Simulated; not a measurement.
# VCl2O: a trial structure relaxed

Aim: relax VCl2O from this start, structure listed in a database for this formula (Imm2, No. 44), and see where it ends.

Program: an electronic-structure code. Level of theory: DFT PBE, scalar-relativistic, plane waves, PAW. These are calculated values, not measurements.

### 1 The structure to begin with

Symmetry: Imm2, No. 44, orthorhombic system. The conventional cell has a = 3.503 Å, b = 13.173 Å, c = 3.740 Å, α = 90.00°, β = 90.00°, γ = 90.00°. V (site symmetry mm2) is surrounded by 2 O at 1.69 to 2.05 Å and 4 Cl at 2.42 Å. Around Cl (site symmetry m) lie 2 V at 2.42 Å. Around O (site symmetry mm2) lie 2 V at 1.69 to 2.05 Å.

Coordinates:

```xyz
4
Lattice="-1.7515 6.5864 1.8698 1.7515 -6.5864 1.8698 1.7515 6.5864 -1.8698" Properties=species:S:1:pos:R:3 pbc="T T T"
V     0.0000    0.0000    3.5077
Cl    0.0000    4.9316    1.8528
Cl    1.7515    1.6548   -0.0170
O     0.0000    0.0000    1.8190
```

(A quick probe on a coarse mesh, which set the mesh and smearing, is not shown.)

### 3 Coarse relaxation

Input file input.yaml:

```yaml
crystal:
  lattice:
    - [-1.7515300293, 6.5864091729, 1.8697850539]
    - [1.7515300293, -6.5864091729, 1.8697850539]
    - [1.7515300293, 6.5864091729, -1.8697850539]
  atoms:
    - { symbol: V, position: [0.93799675, 0.93799675, 0.0], spin: 0.81 }
    - { symbol: Cl, position: [0.86982775, 0.495453, 0.37437475] }
    - { symbol: Cl, position: [0.12107825, 0.495453, 0.62562525] }
    - { symbol: O, position: [0.486412, 0.486412, 0.0] }
basis:
  ecutwfc: 420
kpoints:
  mp_grid: { grid: [6, 6, 6] }
hamiltonian:
  xc: pbe
scf:
  occupations: { method: gaussian, width: 0.1 }
  lower_state_search: "off"
output:
  forces: true
  stress: true
  eigenvalues: true
  populations: true
magnetization:
  spin_polarized: true
relax:
  adjacent_minimum: "off"
  f_tol: 0.04
  max_steps: 70
  cell: { stress_tol: 0.4 }
```

Command:

```sh
$ dft run input.yaml --threads 1 --pin off --max-ram 2560MiB --backend cpu --events-out ev --progress --plain --runs-dir out
```

The session goes on with these runs: full relaxation.

What does the calculation give?

As calculated:

Formation energies count from the elements, computed with the same settings in runs not shown here.

```
                          quantity                                                                       value
               cell (conventional)  a = 3.463 Å, b = 13.511 Å, c = 3.821 Å, α = 90.00°, β = 90.00°, γ = 90.00°
                       space group                                                               Imm2 (No. 44)
                            volume                                                               22.34 Å³/atom
                   gap on the mesh                                                                     0.85 eV
formation energy from the elements                                                              -1.668 eV/atom
                    largest moment                                                                     0.68 μB
```

In words: The space group stayed Imm2, and from the first guess the volume went from 21.57 to 22.34 Å³/atom. With -1.67 eV/atom it lies under the elements, which doesn't yet make it stable against other compounds of them.

These are semilocal Kohn-Sham gaps, which aren't the measured quantity. Such gaps usually fall short of the measured ones. The cell is layered and no dispersion term is used, so the spacing and stiffness across the layers are uncertain.

Wall time of the runs with 4 atoms in the input: PBE single point, 58 s; PBE cell relaxation (2 runs), 1.8 to 4.8 min each. They ran on one thread of virtual AMD Turin (Zen 5). Each time covers all that its run computed. The hosts were shared with other jobs. The program was a development build.
